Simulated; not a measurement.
## C4H7N, SMILES N=CC1CC1: energies of removing a hydrogen

Run with the Python package of the program (0.2.0).

The script, `bde_c4h7n.py`:
```python
"""X-H bond energies of C4H7N without relaxation."""

from dataclasses import dataclass

import dft


@dataclass(frozen=True)
class Settings:
    basis: str = "def2-TZVP"
    xc: str = "r2SCAN"
    dispersion: str = "d4"


opts = Settings()


def energy(molecule, charge=0, unpaired=0):
    calc = (
        molecule.calculation()
        .basis(gaussian=opts.basis)
        .functional(opts.xc, dispersion=opts.dispersion)
    )
    if charge:
        calc = calc.charge(charge)
    if unpaired:
        calc = calc.spin("collinear", total=unpaired)
    return calc.run(threads=1).report["free_energy_ev"]

GEOMETRY = """
N     2.17360   -0.74670    0.06780
C     1.12980   -0.50340    0.78110
C     0.12070    0.45580    0.29240
C    -1.33950    0.07710    0.31840
C    -0.62110    0.18600   -0.99420
H     2.14690   -0.20390   -0.80230
H     0.97240   -0.99030    1.75700
H     0.35530    1.49240    0.51510
H    -1.61610   -0.91400    0.66100
H    -2.05920    0.84820    0.56940
H    -0.41050   -0.73190   -1.53270
H    -0.85240    1.03070   -1.63300
"""

def without(molecule, index):
    rest = dft.Crystal.molecule()
    for i, site in enumerate(molecule.cartesian_sites):
        if i != index:
            rest = rest.atom(site.symbol, site.position_ang)
    return rest

geometry = dft.Crystal.molecule()
for line in GEOMETRY.strip().splitlines():
    symbol, *xyz = line.split()
    geometry = geometry.atom(symbol, [float(v) for v in xyz])

whole = energy(geometry, 0)
hydrogen = energy(dft.Crystal.molecule().atom("H", (0, 0, 0)), 0, 1)
print(f"E(molecule) = {whole:.5f} eV, E(H) = {hydrogen:.5f} eV")
for index in [5, 6, 7]:
    radical = energy(without(geometry, index), 0, 1)
    print(f"H{index}: homolysis {96.485332 * (radical + hydrogen - whole):.1f} kJ/mol")
```

```console
$ python bde_c4h7n.py
E(molecule) = -5749.24195 eV, E(H) = -13.60370 eV
H5: homolysis 383.4 kJ/mol
H6: homolysis 447.6 kJ/mol
H7: homolysis 441.5 kJ/mol
```

Reading the output:
- Total energies depend on the basis set; only differences at equal settings carry meaning.
- The geometry is a force-field or estimated start, not a minimum of this method, and the basis set is short of its limit. All parts are taken at fixed geometry, without zero-point energy.
- Hardware and time: 69 s on 1 thread of Arm Neoverse V1, on a shared host, peak memory 0.36 GiB.
